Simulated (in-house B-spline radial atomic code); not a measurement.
# Fl⁺: excited configurations

Aim: the energies of several excited configurations of Fl⁺ above a reference configuration, each from its own self-consistent run.

The numbers are computed with in-house B-spline radial atomic code version 1 (Dirac-Hartree-Fock, average of configuration, Fermi nucleus, basis-set limit), except any that are marked as measured or tabulated.

**1. The atom as given**

* element: flerovium (Z = 114)
* charge: +1
* electrons: 113
* configuration: [Rn] 5f14 6d10 7s2 7p1
* Hamiltonian: Dirac-Coulomb
* nucleus: Fermi, rms radius 6.104 fm

The outer shells:

[Rn] 5f14 6d10 7s2 7p1
```
[Rn] core
5f [↑↓][↑↓][↑↓][↑↓][↑↓][↑↓][↑↓]
6d [↑↓][↑↓][↑↓][↑↓][↑↓]
7s [↑↓]
7p [↑ ][  ][  ]
```

The boxes draw the filling by Hund's rule, which heavy ions in jj coupling don't follow; these runs average over all states of the configuration.

The configuration is taken from the isoelectronic series, and need not be the lowest at this charge.

Settings, as recorded:

```ini
Z = 114
electrons = 113.0
configuration = [Rn] 5f14 6d10 7s2 7p1
hamiltonian = dirac
method = hf
spin_polarised = False
nucleus = fermi
rms_radius = 6.103572572549927
mass_number = 290
atomic_mass = 290.191875
speed_of_light = 137.035999084
```

The reference is known from an earlier run: -49715.639599 hartree in all. Up to eight levels, counted from the top:

| orbital | occupation | energy (eV) | <r> (bohr) |
| --- | --- | --- | --- |
| 5f5/2 | 6 | -125.59 | 0.6667 |
| 5f7/2 | 8 | -117.95 | 0.6820 |
| 6p3/2 | 4 | -89.379 | 1.175 |
| 6d3/2 | 4 | -33.366 | 1.468 |
| 6d5/2 | 6 | -28.961 | 1.573 |
| 7s1/2 | 2 | -26.480 | 2.157 |
| 7p1/2 | 0.333333 | -16.699 | 2.601 |
| 7p3/2 | 0.666667 | -11.422 | 3.457 |

**2. [Rn] 5f14 6d10 7s2 8g1**

Settings: those of step 1 with these lines changed.

```diff
@@ -2,3 +2,3 @@
 electrons = 113.0
-configuration = [Rn] 5f14 6d10 7s2 7p1
+configuration = [Rn] 5f14 6d10 7s2 8g1
 hamiltonian = dirac
```

Main fields of the result record, rounded:

```text
{
  "status": "converged",
  "scf [iteration, energy, orbital gradient]": [
    [1, -49705.6194364, 4.35],
    [2, -49714.4819229, 0.37],
    [3, -49715.140572, 0.134],
    [4, -49715.1858176, 0.0559],
    [5, -49715.1923175, 0.0102],
    [6, -49715.1928256, 0.00114],
    [7, -49715.1928359, 0.000181],
    [8, -49715.1928366, 4.83e-05],
    [9, -49715.1928367, 7.27e-06],
    [10, -49715.1928367, 1.73e-06],
    [11, -49715.1928367, 5.64e-08]
  ],
  "energy [hartree]": {"total": -49715.1928367, "kinetic": 72379.4179187, "nuclear": -138941.999627, "coulomb": 17546.1076346, "exact_exchange": -698.718763149},
  "breit [hartree]": {"gaunt": 95.26582, "retardation": -9.569009, "frequency_dependence": -2.756881},
  "qed [hartree]": {"uehling": -35.4839, "wichmann_kroll": 2.262115},
  "recoil [hartree]": 0.04401888,
  "orbitals [hartree, bohr; first row names the columns]": [
    ["name", "occ", "eps", "<r>"],
    ["1s1/2", 2.0, -7424.8925, 0.0094847],
    ["2s1/2", 2.0, -1531.272, 0.038857],
    ["2p1/2", 2.0, -1492.221, 0.029977],
    ["2p3/2", 4.0, -1050.5085, 0.043711],
    ["3s1/2", 2.0, -416.60022, 0.10333],
    ["3p1/2", 2.0, -397.42981, 0.095355],
    ["3p3/2", 4.0, -289.59947, 0.11975],
    ["3d3/2", 4.0, -259.64638, 0.10209],
    ["3d5/2", 6.0, -241.75536, 0.10865],
    ["4s1/2", 2.0, -122.63682, 0.22194],
    ["4p1/2", 2.0, -113.14736, 0.21729],
    ["4p3/2", 4.0, -81.980315, 0.26078],
    ["4d3/2", 4.0, -67.206589, 0.25213],
    ["4d5/2", 6.0, -62.250593, 0.26366],
    ["5s1/2", 2.0, -33.687161, 0.44041],
    ["5p1/2", 2.0, -29.333618, 0.44702],
    ["5p3/2", 4.0, -20.376404, 0.53046],
    ["4f5/2", 6.0, -42.913319, 0.24285],
    ["4f7/2", 8.0, -41.46453, 0.24819],
    ["5d3/2", 4.0, -13.951428, 0.55925],
    ["5d5/2", 6.0, -12.670086, 0.58394],
    ["6s1/2", 2.0, -7.2763383, 0.89549],
    ["6p1/2", 2.0, -5.6013533, 0.95167],
    ["6p3/2", 4.0, -3.5715866, 1.1751],
    ["5f5/2", 6.0, -4.9021498, 0.66673],
    ["5f7/2", 8.0, -4.6215013, 0.68202],
    ["6d3/2", 4.0, -1.5084402, 1.4576],
    ["6d5/2", 6.0, -1.3479441, 1.5589],
    ["7s1/2", 2.0, -1.2276526, 2.1077],
    ["8g7/2", 0.44444, -0.031258095, 42.983],
    ["8g9/2", 0.55556, -0.031258652, 42.981]
  ],
  "sum_r [bohr^k]": {"-1": 1219.866, "1": 100.0926, "2": 2148.587},
  "energy_minus_base [hartree]": 0.446762155
}
```

Run time: 7.1 s. Hardware: 1 thread, shared host.

energy_minus_base is the energy less that of the reference run.

**3. Run with [Rn] 5f14 6d10 7s2 8p1**

Settings: those of step 2 with these lines changed.

```diff
@@ -2,3 +2,3 @@
 electrons = 113.0
-configuration = [Rn] 5f14 6d10 7s2 8g1
+configuration = [Rn] 5f14 6d10 7s2 8p1
 hamiltonian = dirac
```

Results of the run:

```text
{
  "status": "converged",
  "scf [iteration, energy, orbital gradient]": [
    [1, -49705.7927064, 4.35],
    [2, -49714.6374158, 0.371],
    [3, -49715.3022539, 0.134],
    [4, -49715.3472688, 0.056],
    [5, -49715.3536737, 0.0102],
    [6, -49715.3541799, 0.00114],
    [7, -49715.3541898, 0.000168],
    [8, -49715.3541905, 4.46e-05],
    [9, -49715.3541906, 7.44e-06],
    [10, -49715.3541906, 1.56e-06],
    [11, -49715.3541906, 5.81e-08]
  ],
  "energy [hartree]": {"total": -49715.3541906, "kinetic": 72379.6101855, "nuclear": -138956.120953, "coulomb": 17559.8847893, "exact_exchange": -698.72821263},
  "breit [hartree]": {"gaunt": 95.26604, "retardation": -9.569038, "frequency_dependence": -2.756901},
  "qed [hartree]": {"uehling": -35.48389, "wichmann_kroll": 2.262116},
  "recoil [hartree]": 0.04401897,
  "orbitals [hartree, bohr; first row names the columns]": [
    ["name", "occ", "eps", "<r>"],
    ["1s1/2", 2.0, -7424.7687, 0.0094847],
    ["2s1/2", 2.0, -1531.1486, 0.038857],
    ["2p1/2", 2.0, -1492.0975, 0.029977],
    ["2p3/2", 4.0, -1050.3851, 0.043711],
    ["3s1/2", 2.0, -416.47698, 0.10333],
    ["3p1/2", 2.0, -397.3066, 0.095355],
    ["3p3/2", 4.0, -289.47627, 0.11975],
    ["3d3/2", 4.0, -259.52314, 0.10209],
    ["3d5/2", 6.0, -241.63212, 0.10865],
    ["4s1/2", 2.0, -122.51364, 0.22194],
    ["4p1/2", 2.0, -113.02421, 0.21729],
    ["4p3/2", 4.0, -81.857178, 0.26078],
    ["4d3/2", 4.0, -67.083399, 0.25213],
    ["4d5/2", 6.0, -62.127398, 0.26366],
    ["5s1/2", 2.0, -33.564088, 0.44041],
    ["5p1/2", 2.0, -29.210575, 0.44702],
    ["5p3/2", 4.0, -20.253395, 0.53046],
    ["4f5/2", 6.0, -42.790132, 0.24285],
    ["4f7/2", 8.0, -41.341339, 0.24819],
    ["5d3/2", 4.0, -13.828381, 0.55925],
    ["5d5/2", 6.0, -12.547023, 0.58394],
    ["6s1/2", 2.0, -7.153733, 0.89548],
    ["6p1/2", 2.0, -5.478747, 0.95164],
    ["6p3/2", 4.0, -3.4489879, 1.1751],
    ["5f5/2", 6.0, -4.7791787, 0.66674],
    ["5f7/2", 8.0, -4.4985243, 0.68203],
    ["6d3/2", 4.0, -1.3864629, 1.4588],
    ["6d5/2", 6.0, -1.22602, 1.5609],
    ["7s1/2", 2.0, -1.1093935, 2.1116],
    ["8p1/2", 0.33333, -0.21392843, 6.8229],
    ["8p3/2", 0.66667, -0.18207955, 8.0033]
  ],
  "sum_r [bohr^k]": {"-1": 1219.99, "1": 64.74518, "2": 127.0066},
  "energy_minus_base [hartree]": 0.285408306
}
```

Wall time 1.8 s (1 thread, shared host).

**4. Configuration [Rn] 5f13 6d10 7s2 7p1 11p1**

Settings: those of step 3 with these lines changed.

```diff
@@ -2,3 +2,3 @@
 electrons = 113.0
-configuration = [Rn] 5f14 6d10 7s2 8p1
+configuration = [Rn] 5f13 6d10 7s2 7p1 11p1
 hamiltonian = dirac
```

Results of the run:

```text
{
  "status": "converged",
  "scf [iteration, energy, orbital gradient]": [
    [1, -49701.6312591, 4.36],
    [2, -49711.0035071, 0.346],
    [3, -49711.4538408, 0.135],
    [4, -49711.5059023, 0.0565],
    [5, -49711.5134998, 0.0112],
    [6, -49711.5141305, 0.00123],
    [7, -49711.5141409, 7.97e-05],
    [8, -49711.5141414, 3.41e-05],
    [9, -49711.5141415, 6.54e-06],
    [10, -49711.5141415, 2.84e-06],
    [11, -49711.5141415, 4.66e-07]
  ],
  "energy [hartree]": {"total": -49711.5141415, "kinetic": 72378.5590475, "nuclear": -138885.554255, "coulomb": 17492.4349339, "exact_exchange": -696.953868025},
  "breit [hartree]": {"gaunt": 95.27994, "retardation": -9.571169, "frequency_dependence": -2.757681},
  "qed [hartree]": {"uehling": -35.48564, "wichmann_kroll": 2.262228},
  "recoil [hartree]": 0.04402327,
  "orbitals [hartree, bohr; first row names the columns]": [
    ["name", "occ", "eps", "<r>"],
    ["1s1/2", 2.0, -7425.4033, 0.0094847],
    ["2s1/2", 2.0, -1531.8133, 0.038858],
    ["2p1/2", 2.0, -1492.7545, 0.029977],
    ["2p3/2", 4.0, -1051.0549, 0.043712],
    ["3s1/2", 2.0, -417.17596, 0.10333],
    ["3p1/2", 2.0, -398.00241, 0.095356],
    ["3p3/2", 4.0, -290.17457, 0.11975],
    ["3d3/2", 4.0, -260.21758, 0.10209],
    ["3d5/2", 6.0, -242.32849, 0.10865],
    ["4s1/2", 2.0, -123.20165, 0.22192],
    ["4p1/2", 2.0, -113.71195, 0.21726],
    ["4p3/2", 4.0, -82.537411, 0.26075],
    ["4d3/2", 4.0, -67.763846, 0.25208],
    ["4d5/2", 6.0, -62.806437, 0.2636],
    ["5s1/2", 2.0, -34.20957, 0.43994],
    ["5p1/2", 2.0, -29.848777, 0.44642],
    ["5p3/2", 4.0, -20.858229, 0.52924],
    ["4f5/2", 6.0, -43.468659, 0.24303],
    ["4f7/2", 8.0, -42.019436, 0.24837],
    ["5d3/2", 4.0, -14.405316, 0.55728],
    ["5d5/2", 6.0, -13.114876, 0.58159],
    ["6s1/2", 2.0, -7.628232, 0.88787],
    ["6p1/2", 2.0, -5.9319403, 0.94117],
    ["6p3/2", 4.0, -3.8365072, 1.1548],
    ["5f5/2", 5.5714, -5.3407812, 0.65965],
    ["5f7/2", 7.4286, -5.0556485, 0.67422],
    ["6d3/2", 4.0, -1.7055558, 1.4089],
    ["6d5/2", 6.0, -1.5259194, 1.4996],
    ["7s1/2", 2.0, -1.344498, 2.0433],
    ["7p1/2", 0.33333, -0.9522079, 2.3806],
    ["7p3/2", 0.66667, -0.6915988, 3.0335],
    ["11p1/2", 0.33333, -0.055229819, 27.093],
    ["11p3/2", 0.66667, -0.051538753, 29.205]
  ],
  "sum_r [bohr^k]": {"-1": 1219.371, "1": 86.83022, "2": 974.2499},
  "energy_minus_base [hartree]": 4.12545737
}
```

Wall time 4.2 s (1 thread, shared host).

(Continued in part 2 of 2.)
